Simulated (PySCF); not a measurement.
# FeH6S6 (-3): ligand-field states, part 3 of 3

PySCF 2.14.0. Atoms count from 0.

### 8 Ligand-field states: state-averaged CASSCF (bond length × 1.09) in water

The job: settings as JSON, then the geometry in Å.

```
{"job": {"kind": "lf", "basis": {"metal": "x2c-TZVPall", "ligand": "x2c-SVPall"}, "nevpt": true, "solvent": "water", "reuse": true}, "charge": -3, "metal": "Fe", "open_shell": "d5"}
Fe     0.000000     0.000000     0.000000
S      0.000000     0.000000     2.599700
H      1.320000     0.000000     2.849700
S      0.000000     0.000000    -2.599700
H     -1.320000     0.000000    -2.849700
S      2.599700     0.000000     0.000000
H      2.849700     1.320000     0.000000
S     -2.599700     0.000000     0.000000
H     -2.849700    -1.320000     0.000000
S      0.000000     2.599700     0.000000
H      0.000000     2.849700     1.320000
S     -0.000000    -2.599700     0.000000
H     -0.000000    -2.849700    -1.320000
```

Method: state-averaged CASSCF of the metal d shell, SC-NEVPT2 on the averaged canonical orbitals, state-interaction spin-orbit coupling.

Standard output:

```text
basis functions 186, electrons 131, active (5e, 5o)
start from the orbitals of the previous structure
stage 1: DIIS on the effective Fock matrix, level shift 0.30
cycle   1  E = -3664.9298024973  dE = -3.665e+03  max|g| = 1.554e+00
cycle   2  E = -3665.7876449513  dE = -8.578e-01  max|g| = 2.162e-01
cycle   3  E = -3665.8257128349  dE = -3.807e-02  max|g| = 1.378e-01
cycle   4  E = -3665.1490874053  dE =  6.766e-01  max|g| = 6.338e-01
cycle   5  E = -3663.8886969944  dE =  1.260e+00  max|g| = 1.128e+00
cycle   6  E = -3662.3634955735  dE =  1.525e+00  max|g| = 1.542e+00
cycle   7  E = -3661.5247768636  dE =  8.387e-01  max|g| = 1.753e+00
cycle   8  E = -3661.1910488393  dE =  3.337e-01  max|g| = 1.843e+00
cycle   9  E = -3661.0709568166  dE =  1.201e-01  max|g| = 1.989e+00
cycle  10  E = -3660.9925398118  dE =  7.842e-02  max|g| = 1.919e+00
cycle  11  E = -3661.0570152251  dE = -6.448e-02  max|g| = 1.958e+00
cycle  12  E = -3661.1372731036  dE = -8.026e-02  max|g| = 1.973e+00
cycle  13  E = -3661.0769336326  dE =  6.034e-02  max|g| = 1.984e+00
cycle  14  E = -3661.8355060842  dE = -7.586e-01  max|g| = 1.612e+00
cycle  15  E = -3663.3829076092  dE = -1.547e+00  max|g| = 1.298e+00
stage 2: quasi-Newton rotations from the point of smallest gradient
cycle  17  E = -3665.9027000123  dE = -7.699e-02  max|g| = 4.237e-02
cycle  18  E = -3665.9074788104  dE = -4.779e-03  max|g| = 4.538e-02
cycle  19  E = -3665.9102462000  dE = -2.767e-03  max|g| = 3.360e-02
cycle  20  E = -3665.9108254624  dE = -5.793e-04  max|g| = 7.119e-03
cycle  21  E = -3665.9108966891  dE = -7.123e-05  max|g| = 8.253e-04
cycle  22  E = -3665.9109020620  dE = -5.373e-06  max|g| = 3.795e-04
cycle  23  E = -3665.9109031065  dE = -1.045e-06  max|g| = 1.144e-04
cycle  24  E = -3665.9109031581  dE = -5.164e-08  max|g| = 4.366e-05
cycle  25  E = -3665.9109031674  dE = -9.256e-09  max|g| = 1.325e-05
cycle  26  E = -3665.9109031680  dE = -5.898e-10  max|g| = 5.480e-06
converged average energy = -3665.9109031680

 mult deg   label        CASSCF/cm-1   NEVPT2/cm-1
   6   1   6Ag                 0.0           0.0
   4   2   4Eg             25680.7       14770.4
   4   1   4Ag             25685.2       14811.0
   2   2   2Eg             36609.0       16288.7
   2   1   2Ag             36642.2       16535.8
   4   2   4Eg             30310.7       22846.6
   4   1   4Ag             30179.7       23545.9
   4   1   4Ag             30332.3       26609.4
   4   2   4Eg             30774.1       27809.6
   2   2   2Eg             39757.8       29183.4
   2   1   2Ag             39750.8       29207.4
   2   1   2Ag             40801.4       30251.6
   4   2   4Eg             38182.0       31404.3
   4   1   4Ag             38276.0       31578.3
   2   1   2Ag             42227.4       32524.7
   2   2   2Eg             42296.1       32674.3
   4   2   4Eg             38648.2       33971.8
   2   2   2Eg             43831.2       36497.9
   2   2   2Eg             49675.9       38983.6
   2   1   2Ag             49725.9       39059.7
   4   1   4Ag             48363.1       40133.3
   2   2   2Eg             48912.0       40396.2
   2   1   2Ag             43618.7       40461.5
   2   2   2Eg             47374.0       41602.8
   2   1   2Ag             47380.4       41622.3
   2   1   2Ag             52311.6       42959.1
   4   1   4Ag             42547.5       43025.8
   2   2   2Eg             52338.4       43284.3
   4   2   4Eg             42670.3       43356.6
   2   1   2Ag             55316.1       46273.4
   2   2   2Eg             54709.6       47670.9
   2   2   2Eg             54171.3       48015.9
   2   1   2Ag             54188.0       48044.4
   2   2   2Eg             58223.4       48456.7
   2   1   2Ag             58286.8       48890.8
   4   2   4Eg             55773.5       49998.8
   4   1   4Ag             55806.4       50204.7
   2   1   2Ag             56722.3       51088.5
   2   2   2Eg             56893.9       51222.0
   2   1   2Ag             55701.6       51696.6
   2   1   2Ag             66069.0       53645.6
   4   2   4Eg             56761.5       54601.4
   4   1   4Ag             56785.2       54610.0
   2   2   2Eg             61334.4       57913.2
   2   2   2Eg             61759.2       58475.6
   2   1   2Ag             61735.2       58525.7
   2   2   2Eg             60583.5       59020.1
   2   1   2Ag             63861.4       59085.5
   2   2   2Eg             64010.7       59184.5
   2   1   2Ag             60819.6       59238.5
   2   1   2Ag             64055.2       60305.8
   2   2   2Eg             76375.8       67743.8
   2   2   2Eg             82534.3       68641.0
   2   1   2Ag             77738.1       69089.7
   2   2   2Eg             77753.2       69230.2
   2   1   2Ag             68841.2       70993.4
   2   2   2Eg             69075.4       71536.5
   2   2   2Eg             83502.0       72815.1
   2   1   2Ag             83606.5       73037.5
   2   2   2Eg             85165.6       75903.6

spin-orbit levels / cm-1
      0.00  x2  6Ag 1.00
      0.07  x2  6Ag 1.00
      0.09  x2  6Ag 1.00
  14507.80  x2  4Eg 0.66 4Ag 0.19 2Eg 0.11
  14676.55  x2  4Eg 0.73 4Ag 0.22 2Eg 0.04
  14684.91  x2  4Eg 0.63 4Ag 0.33 2Ag 0.03
  14806.81  x2  4Eg 0.98
  14830.94  x2  4Ag 0.76 4Eg 0.23
  14889.18  x2  4Eg 0.60 4Ag 0.39
  16172.02  x2  2Eg 0.71 2Ag 0.14 4Eg 0.11
  16605.52  x2  2Eg 0.95
  16774.61  x2  2Ag 0.79 2Eg 0.17
  22783.19  x2  4Eg 0.99
  22832.39  x2  4Eg 0.99
  22877.58  x2  4Eg 0.99
  22924.97  x2  4Eg 1.00
  23556.94  x2  4Ag 0.99
  23557.89  x2  4Ag 0.99
  26585.20  x2  4Ag 0.98
  26587.56  x2  4Ag 0.99
  27765.58  x2  4Eg 0.96
  27776.30  x2  4Eg 0.97
  27777.38  x2  4Eg 0.97
  27802.39  x2  4Eg 0.99
  29157.39  x2  2Eg 0.96
  29175.90  x2  2Ag 0.61 2Eg 0.35
  29464.24  x2  2Eg 0.62 2Ag 0.35 4Eg 0.03
  30234.08  x2  2Ag 0.96
  31200.45  x2  4Eg 0.99
  31261.86  x2  4Eg 0.80 4Ag 0.19
```

It took 24 s on 1 thread of Arm Neoverse V1, shared host; peak memory 0.64 GiB.

From this job:

```tsv
quantity	value
spin-orbit constant ζ	416 cm⁻¹
```

Powder susceptibility:

```tsv
T (K)	χT (cm³ K/mol)	μ(eff)
2	4.383	5.92
20	4.383	5.92
100	4.383	5.92
300	4.383	5.92
```

### 9 The runs side by side

From the NEVPT2 states (cm⁻¹; the spread is that of the fitted one-electron ligand-field levels):

```tsv
step	setting	ground state	next state	orbital spread	Racah B	ζ	μ(eff), 300 K
2	as given	6Ag	2Eg at 3550	16646	964	405	5.92
3	bond length × 0.92	2Eg	2Ag at 223	24779	956	386	2.73
4	bond length × 0.95	2Eg	2Ag at 217	20989	968	395	2.79
5	bond length × 0.98	2Eg	2Ag at 218	18026	962	401	2.95
6	bond length × 1.02	6Ag	2Eg at 7176	15262	953	408	5.92
7	bond length × 1.05	6Ag	2Eg at 11688	13427	948	412	5.92
8	bond length × 1.09	6Ag	4Eg at 14770	11438	944	416	5.92
```

### 10 Summary of results

What follows sums up all 3 parts.

| quantity | value |
| --- | --- |
| spin-orbit constant ζ (step 2, state-averaged CASSCF in water) | 405 cm⁻¹ |
| ground multiplicity, μ(eff) at 300 K (step 2, 6 donors at 2.38 Å) | 6, 5.92 μB |
| ground multiplicity, μ(eff) at 300 K (step 3, 6 donors at 2.19 Å) | 2, 2.73 μB |
| ground multiplicity, μ(eff) at 300 K (step 4, 6 donors at 2.27 Å) | 2, 2.79 μB |
| ground multiplicity, μ(eff) at 300 K (step 5, 6 donors at 2.34 Å) | 2, 2.95 μB |
| ground multiplicity, μ(eff) at 300 K (step 6, 6 donors at 2.43 Å) | 6, 5.92 μB |
| ground multiplicity, μ(eff) at 300 K (step 7, 6 donors at 2.50 Å) | 6, 5.92 μB |
| ground multiplicity, μ(eff) at 300 K (step 8, 6 donors at 2.60 Å) | 6, 5.92 μB |

**Reading.** In step 2, χT goes from 4.36 at 2 K to 4.38 cm³ K/mol at 300 K: nearly flat, so one level governs the whole range. In step 3 the ground spin is not settled: NEVPT2 puts multiplicity 2 lowest, 14689 cm⁻¹ below multiplicity 4, and CASSCF favours 6. In step 4 the ground spin is not settled: NEVPT2 puts multiplicity 2 lowest, 8033 cm⁻¹ below multiplicity 6, and CASSCF favours 6. In step 5 the ground spin is not settled: NEVPT2 puts multiplicity 2 lowest, 610 cm⁻¹ below multiplicity 6, and CASSCF favours 6. The spread of the ligand-field levels runs from 11438 cm⁻¹ (bond length × 1.09) to 24779 cm⁻¹ (bond length × 0.92); μ(eff) at 300 K: 2.73 to 5.92 μB; the ground multiplicity changes (6, 2). The bonding is strongly covalent, and an active space of the metal's shell alone is small for it, so these values are rough.
